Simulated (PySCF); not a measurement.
**C₆H₄F₃+: runs on many settings**

Which settings matter for C₆H₄F₃+ (`C[c+]1cc1C(F)=C(F)F`)?

Programs: PySCF 2.14.0, with density-fitted response routines of our own. Each step states its level of theory. These are calculated values for one molecule in the gas phase, unless marked as measured. Atoms are numbered from 0 throughout.

## 1. Starting geometry

13 atoms, charge 1, multiplicity 1; geometry from: GFN2-xTB.

Bonds of the start (Å): C0–C1 1.43, C1–C2 1.38, C2–C3 1.39, C3–C4 1.40, C4–F5 1.33, C4–C6 1.37, C6–F7 1.29, C6–F8 1.30, C3–C1 1.41, C0–H9 1.09, C0–H10 1.09, C0–H11 1.10, C2–H12 1.07.

## 2. Excited states and response: B3LYP/STO-3G

The job: settings as JSON, then the geometry in Å.

```
{"job": {"kind": "uv", "xc": "B3LYP", "basis": "STO-3G", "nstates": 1, "ntriplets": 2, "tda": false, "scf": {"conv": 0.01, "aux": "cc-pvdz-ri", "max_cycle": 62}}, "charge": 1, "multiplicity": 1}
C      2.385565     0.412626    -0.087943
C      1.123539    -0.090348    -0.532068
C      0.356807    -0.863195    -1.373927
C     -0.282020    -0.127702    -0.386418
C     -1.431564     0.296054     0.288087
F     -1.267119     1.142410     1.306277
C     -2.692696    -0.109207    -0.042062
F     -3.768584     0.263915     0.557174
F     -2.912774    -0.932394    -1.023870
H      2.281372     1.177778     0.679225
H      2.958718     0.790843    -0.939387
H      2.982571    -0.416759     0.307394
H      0.261798    -1.543535    -2.191180
```

Method: TDDFT B3LYP/STO-3G, vertical, gas phase, core orbitals frozen in the response.

Started as:

```sh
OMP_NUM_THREADS=1 python probes_run.py task.json out
```

The driver reads the jobs from task.json and runs them one after another.

The program printed:

```text
final grid: 123552 points
cycle   1  E = -522.8604888122  dE =  2.256e+00  |g| = 7.161e-01  |ddm| = 5.211e+00
cycle   2  E = -522.6355763227  dE =  2.249e-01  |g| = 1.208e+00  |ddm| = 2.434e+00
cycle   3  E = -523.0381296485  dE = -4.026e-01  |g| = 1.224e-01  |ddm| = 1.470e+00
cycle   4  E = -523.0416627200  dE = -3.533e-03  |g| = 5.811e-02  |ddm| = 2.232e-01
converged SCF energy = -523.0416627200

Static polarisability (au): isotropic 46.213, principal 12.115 40.287 86.238

Singlet excitations
state   eV       nm        f      main configurations
  1   4.2006    295.2   0.00807   H->L+1 0.99

Triplet excitations (Tamm-Dancoff, eV): 2.3098 3.5691
```

Wall time 6 s (1 thread of Arm Neoverse V1, shared host); peak memory 0.37 GiB.

A normal end doesn't make this result sound: the SCF threshold of 0.01 Eh is far too loose; the fitting basis cc-pvdz-ri is not made for Coulomb and exchange fitting here; the basis STO-3G is minimal.

## 3. Nuclear shieldings: HSE06/def2-SVP

Settings changed since step 2:

```diff
@@ -1,2 +1,2 @@
-{"job": {"kind": "uv", "xc": "B3LYP", "basis": "STO-3G", "nstates": 1, "ntriplets": 2, "tda": false, "scf": {"conv": 0.01, "aux": "cc-pvdz-ri", "max_cycle": 62}}, "charge": 1, "multiplicity": 1}
+{"job": {"kind": "nmr", "xc": "HSE06", "basis": "def2-SVP", "pop": true, "scf": {"conv": 1e-06, "guess": "sap"}}, "charge": 1, "multiplicity": 1}
 C      2.385565     0.412626    -0.087943
```

With the program's defaults for keys left out, this is: GIAO HSE06/def2-SVP NMR shielding, non-relativistic, gas phase.

The program printed:

```text
final grid: 123552 points
cycle   1  E = -456.1425767974  dE =  6.603e+01  |g| = 1.043e+01  |ddm| = 7.899e+01
cycle   2  E = -268.9165855577  dE =  1.872e+02  |g| = 1.815e+01  |ddm| = 1.026e+02
cycle   3  E = -452.8447341749  dE = -1.839e+02  |g| = 9.435e+00  |ddm| = 6.271e+01
cycle   4  E = -487.9758875818  dE = -3.513e+01  |g| = 1.122e+01  |ddm| = 8.629e+01
cycle   5  E = -515.1448417648  dE = -2.717e+01  |g| = 5.926e+00  |ddm| = 7.917e+01
cycle   6  E = -519.1613813932  dE = -4.017e+00  |g| = 4.665e+00  |ddm| = 6.867e+00
cycle   7  E = -519.9605755994  dE = -7.992e-01  |g| = 5.032e+00  |ddm| = 1.518e+01
cycle   8  E = -529.0552588242  dE = -9.095e+00  |g| = 8.322e-01  |ddm| = 1.180e+01
cycle   9  E = -529.1702439835  dE = -1.150e-01  |g| = 6.915e-01  |ddm| = 1.805e+00
cycle  10  E = -529.2682455571  dE = -9.800e-02  |g| = 2.360e-01  |ddm| = 8.696e-01
cycle  11  E = -529.2808585385  dE = -1.261e-02  |g| = 1.016e-01  |ddm| = 3.749e-01
cycle  12  E = -529.2834231066  dE = -2.565e-03  |g| = 3.210e-02  |ddm| = 1.209e-01
cycle  13  E = -529.2835834302  dE = -1.603e-04  |g| = 1.286e-02  |ddm| = 3.871e-02
cycle  14  E = -529.2836226603  dE = -3.923e-05  |g| = 3.726e-03  |ddm| = 1.715e-02
cycle  15  E = -529.2836259051  dE = -3.245e-06  |g| = 1.344e-03  |ddm| = 5.301e-03
cycle  16  E = -529.2836261900  dE = -2.848e-07  |g| = 6.471e-04  |ddm| = 1.700e-03
converged SCF energy = -529.2836261900

GIAO shielding tensors (ppm)
atom      isotropic    diamagn.    paramagn.     s11        s22        s33       span
  0 C      184.894     248.583     -63.690    163.825    192.713    198.144     34.319
  1 C       23.992     259.661    -235.669   -109.965    -18.443    200.384    310.348
  2 C       48.515     256.126    -207.611    -57.642      1.902    201.284    258.925
  3 C       39.617     260.300    -220.683    -75.855    -11.750    206.456    282.312
  4 C       72.358     255.135    -182.777     43.014     71.918    102.141     59.127
  5 F      376.840     470.675     -93.835    329.581    379.014    421.923     92.342
  6 C       24.685     252.413    -227.728    -37.460     39.385     72.131    109.591
  7 F      217.410     461.581    -244.172    110.736    214.430    327.063    216.327
  8 F      233.269     475.551    -242.282    150.125    248.232    301.449    151.325
  9 H       28.079      29.575      -1.496     22.925     27.562     33.748     10.823
 10 H       28.347      24.846       3.502     24.008     26.012     35.022     11.014
 11 H       28.486      25.960       2.526     24.478     25.640     35.340     10.861
 12 H       22.516      32.205      -9.689     20.697     22.130     24.720      4.023
```


Shifts follow as δ = σ(reference) − σ, with reference shieldings (ppm) from runs at the same level and on the same kind of geometry: ¹H TMS 31.80, ¹³C TMS 195.6, ¹⁹F CFCl3 207.6. The references are single molecules in the gas phase, so shifts against H2O, NH3, PH3, H3PO4 or CFCl3 are not on the usual liquid scales and can be off by tens of ppm. Atoms listed in one row are averaged.

| atoms | σ (ppm) | δ (ppm) |
| --- | --- | --- |
| C1 | 24.0 | 171.6 |
| C6 | 24.7 | 170.9 |
| C3 | 39.6 | 156.0 |
| C2 | 48.5 | 147.1 |
| C4 | 72.4 | 123.3 |
| C0 | 184.9 | 10.7 |
| H12 | 22.52 | 9.29 |
| H9, H10, H11 | 28.30 | 3.50 |
| F7 | 217.4 | -9.8 |
| F8 | 233.3 | -25.7 |
| F5 | 376.8 | -169.3 |

Charges from the same density, by scheme (e):

| atoms | Mulliken | IAO | Hirshfeld | ESP fit |
| --- | --- | --- | --- | --- |
| C0 | 0.03 | -0.45 | -0.06 | -0.56 |
| C1 | 0.05 | 0.20 | 0.15 | 0.39 |
| C2 | 0.02 | -0.01 | 0.09 | -0.21 |
| C3 | 0.11 | 0.10 | 0.08 | 0.18 |
| C4 | 0.13 | 0.16 | 0.06 | -0.08 |
| F5 | -0.16 | -0.22 | -0.04 | -0.09 |
| C6 | 0.46 | 0.65 | 0.26 | 0.54 |
| F7 | -0.05 | -0.14 | 0.03 | -0.04 |
| F8 | -0.09 | -0.17 | 0.01 | -0.10 |

Mayer bond orders: C0–C1 1.15, C1–C2 1.32, C2–C3 1.18, C3–C4 1.12, C4–F5 1.12, C4–C6 1.45, C6–F7 1.25, C6–F8 1.22, C3–C1 1.15.

Ring of atoms C1, C2, C3: NICS(0) -25.8, NICS(1) -12.7, NICS(1)zz -22.3 ppm (means of both faces).

In rings of three or four atoms NICS is ruled by the nearby σ bonds, so it says little on aromaticity.

The fields below are evaluated on a grid from the run's orbitals.

Frontier orbitals at HSE06/def2-SVP, with the share of their density that lies nearest to each atom:

| orbital | energy (eV) | lies on |
| --- | --- | --- |
| HOMO | -12.35 | C4 32 %; C6 18 %; F5 17 % |
| LUMO | -7.77 | C3, C6 about 29 % each; C2 14 %; F7, F8 about 6 % each |

ELF in a plane through or near 11 of the atoms.

Ten even steps from ' ' (0.00) to '@' (1.00):
```
                                                        
                                                        
                                                        
                                                        
                ....        ..--====::                  
              **@@@@**      ++##%%%%**..                
            ::@@@@@@@@..    ++%%..##++  ..++==..        
            ..%%@@@@%%      ..++####..  ==%%%%++..      
            ::====++++--==++--++  ::##--**====##--      
            ++##::::@@++%%@@--%%++::%%**::##%%**--      
            ==##++****##==##%%==##::==::--::..::..      
            ..::..::**####++%%##--  ==##**##..          
                    ++%%--%%##**    %%%%==%%==          
                    ::**##**##==    **####**::          
                      **@@@@@@++      ....              
                      **@@@@@@**                        
                      ::%%@@##..                        
                                                        
                                                        
                                                        
```
The map spans 12.8 Å across and 10.1 Å up, centred on the molecule. Atoms in the plane (x, y in Å): C0 (-2.4, 0.4), C1 (-1.1, -0.3), C2 (-0.4, -1.4), C3 (0.3, -0.2), C4 (1.4, 0.6), F5 (1.3, 1.9), C6 (2.7, 0.1), F7 (3.8, 0.8), F8 (2.9, -1.2), H9 (-2.3, 1.5), H12 (-0.3, -2.5).

On the surface of density 0.002 e/bohr³ the electrostatic potential runs from 2.95 V near F5 to 5.83 V near H12.

## 4. TDDFT and polarisability: PBE0/3-21G

Settings changed since step 3:

```diff
@@ -1,2 +1,2 @@
-{"job": {"kind": "nmr", "xc": "HSE06", "basis": "def2-SVP", "pop": true, "scf": {"conv": 1e-06, "guess": "sap"}}, "charge": 1, "multiplicity": 1}
+{"job": {"kind": "uv", "xc": "PBE0", "basis": "3-21G", "nstates": 3, "ntriplets": 2, "tda": false, "scf": {"guess": "sap"}}, "charge": 1, "multiplicity": 1}
 C      2.385565     0.412626    -0.087943
```

With the program's defaults for keys left out, this is: TDDFT PBE0/3-21G, vertical, gas phase, core orbitals frozen in the response.

The program printed:

```text
final grid: 123552 points
cycle   1  E = -472.7808235972  dE =  4.695e+01  |g| = 9.123e+00  |ddm| = 4.623e+01
cycle   2  E = -303.8545183399  dE =  1.689e+02  |g| = 1.029e+01  |ddm| = 9.723e+01
cycle   3  E = -440.7120386928  dE = -1.369e+02  |g| = 1.067e+01  |ddm| = 1.162e+02
cycle   4  E = -482.9344477836  dE = -4.222e+01  |g| = 9.498e+00  |ddm| = 4.004e+01
cycle   5  E = -479.7990693127  dE =  3.135e+00  |g| = 1.008e+01  |ddm| = 1.099e+01
cycle   6  E = -479.0990205916  dE =  7.000e-01  |g| = 1.029e+01  |ddm| = 1.205e+00
cycle   7  E = -479.1244962426  dE = -2.548e-02  |g| = 1.028e+01  |ddm| = 1.117e-01
cycle   8  E = -479.3486957114  dE = -2.242e-01  |g| = 1.021e+01  |ddm| = 5.140e-01
cycle   9  E = -479.1056365707  dE =  2.431e-01  |g| = 1.013e+01  |ddm| = 4.584e+00
cycle  10  E = -433.7091075924  dE =  4.540e+01  |g| = 1.051e+01  |ddm| = 4.908e+01
cycle  11  E = -284.4031168011  dE =  1.493e+02  |g| = 1.064e+01  |ddm| = 1.489e+02
cycle  12  E = -475.1886133984  dE = -1.908e+02  |g| = 9.224e+00  |ddm| = 1.393e+02
cycle  13  E = -485.4972349218  dE = -1.031e+01  |g| = 7.843e+00  |ddm| = 3.272e+01
cycle  14  E = -497.2603591085  dE = -1.176e+01  |g| = 7.869e+00  |ddm| = 4.435e+01
cycle  15  E = -498.7271632026  dE = -1.467e+00  |g| = 7.160e+00  |ddm| = 1.027e+01
cycle  16  E = -504.8320276214  dE = -6.105e+00  |g| = 6.855e+00  |ddm| = 8.530e+00
cycle  17  E = -508.8461007691  dE = -4.014e+00  |g| = 6.255e+00  |ddm| = 9.602e+00
cycle  18  E = -512.2033155101  dE = -3.357e+00  |g| = 5.467e+00  |ddm| = 5.731e+00
cycle  19  E = -512.2921253991  dE = -8.881e-02  |g| = 5.070e+00  |ddm| = 2.571e+00
cycle  20  E = -298.2022995118  dE =  2.141e+02  |g| = 1.223e+01  |ddm| = 1.078e+02
cycle  21  E = -525.8974568932  dE = -2.277e+02  |g| = 1.767e+00  |ddm| = 1.068e+02
cycle  22  E = -525.6313529447  dE =  2.661e-01  |g| = 2.475e+00  |ddm| = 5.156e+00
cycle  23  E = -526.6918515216  dE = -1.060e+00  |g| = 3.424e-01  |ddm| = 3.207e+00
cycle  24  E = -526.7105182925  dE = -1.867e-02  |g| = 2.117e-01  |ddm| = 7.034e-01
cycle  25  E = -526.7184710344  dE = -7.953e-03  |g| = 4.850e-02  |ddm| = 2.721e-01
cycle  26  E = -526.7189597825  dE = -4.887e-04  |g| = 1.834e-02  |ddm| = 7.623e-02
cycle  27  E = -526.7190334684  dE = -7.369e-05  |g| = 5.640e-03  |ddm| = 2.709e-02
cycle  28  E = -526.7190391783  dE = -5.710e-06  |g| = 2.561e-03  |ddm| = 8.530e-03
cycle  29  E = -526.7190408978  dE = -1.720e-06  |g| = 5.642e-04  |ddm| = 4.822e-03
cycle  30  E = -526.7190409738  dE = -7.602e-08  |g| = 1.610e-04  |ddm| = 8.625e-04
cycle  31  E = -526.7190409775  dE = -3.697e-09  |g| = 8.432e-05  |ddm| = 2.425e-04
cycle  32  E = -526.7190409787  dE = -1.177e-09  |g| = 1.540e-05  |ddm| = 1.139e-04
cycle  33  E = -526.7190409788  dE = -6.105e-11  |g| = 5.376e-06  |ddm| = 3.330e-05
converged SCF energy = -526.7190409788

Static polarisability (au): isotropic 59.695, principal 23.538 53.614 101.934

Singlet excitations
state   eV       nm        f      main configurations
  1   5.0459    245.7   0.34239   H->L 0.82, H->L+1 0.16
  2   5.1890    238.9   0.19139   H->L+1 0.82, H->L 0.16
  3   6.6067    187.7   0.00022   H-1->L 0.94

Triplet excitations (Tamm-Dancoff, eV): 2.9294 4.3990
```

Hardware: 1 thread of Arm Neoverse V1, shared host; peak memory 0.53 GiB.

Frontier orbitals and where they lie:

| orbital | eV | atoms |
| --- | --- | --- |
| HOMO−3 | -16.00 | C0 30 %, C3 18 %, C2 16 % |
| HOMO−2 | -15.96 | F5 58 %, C3 14 %, C2 8 % |
| HOMO−1 | -15.51 | C0 24 %, C1 15 %, C3 14 % |
| HOMO | -12.59 | C4 30 %, F5 21 %, C6 15 % |
| LUMO | -7.42 | C3 34 %, C6 32 %, C2 15 % |
| LUMO+1 | -6.49 | C1 50 %, C2 41 %, H11 5 % |
| LUMO+2 | -3.25 | C4 23 %, F5 16 %, C6 15 % |

With each of the 3 states as a Gaussian band of 0.4 eV half-width at 1/e, the curve within the window shown has maxima at 244 nm (ε 21,000) L/(mol cm). Beyond the last state computed it falls off for lack of states. The curve at chosen wavelengths:

(nm, ε (L/mol/cm)): (180, 5), (184, 8), (188, 9), (192, 8), (196, 8), (200, 17), (204, 64), (208, 227), (212, 674), (216, 1671), (220, 3512), (224, 6362), (228, 10078), (231, 13130), (235, 16943), (239, 19737), (243, 20955), (247, 20451), (251, 18487), (255, 15588), (259, 12337), (263, 9219), (267, 6538), (271, 4422), (275, 2864), (279, 1784)

Ground-state properties from the same run:

| property | computed |
| --- | --- |
| polarisability (Å³) | 8.85 |
| HOMO–LUMO gap (eV) | 5.16 |
| −ε(HOMO) (eV) | 12.59 |

[end of part 1 of 2]
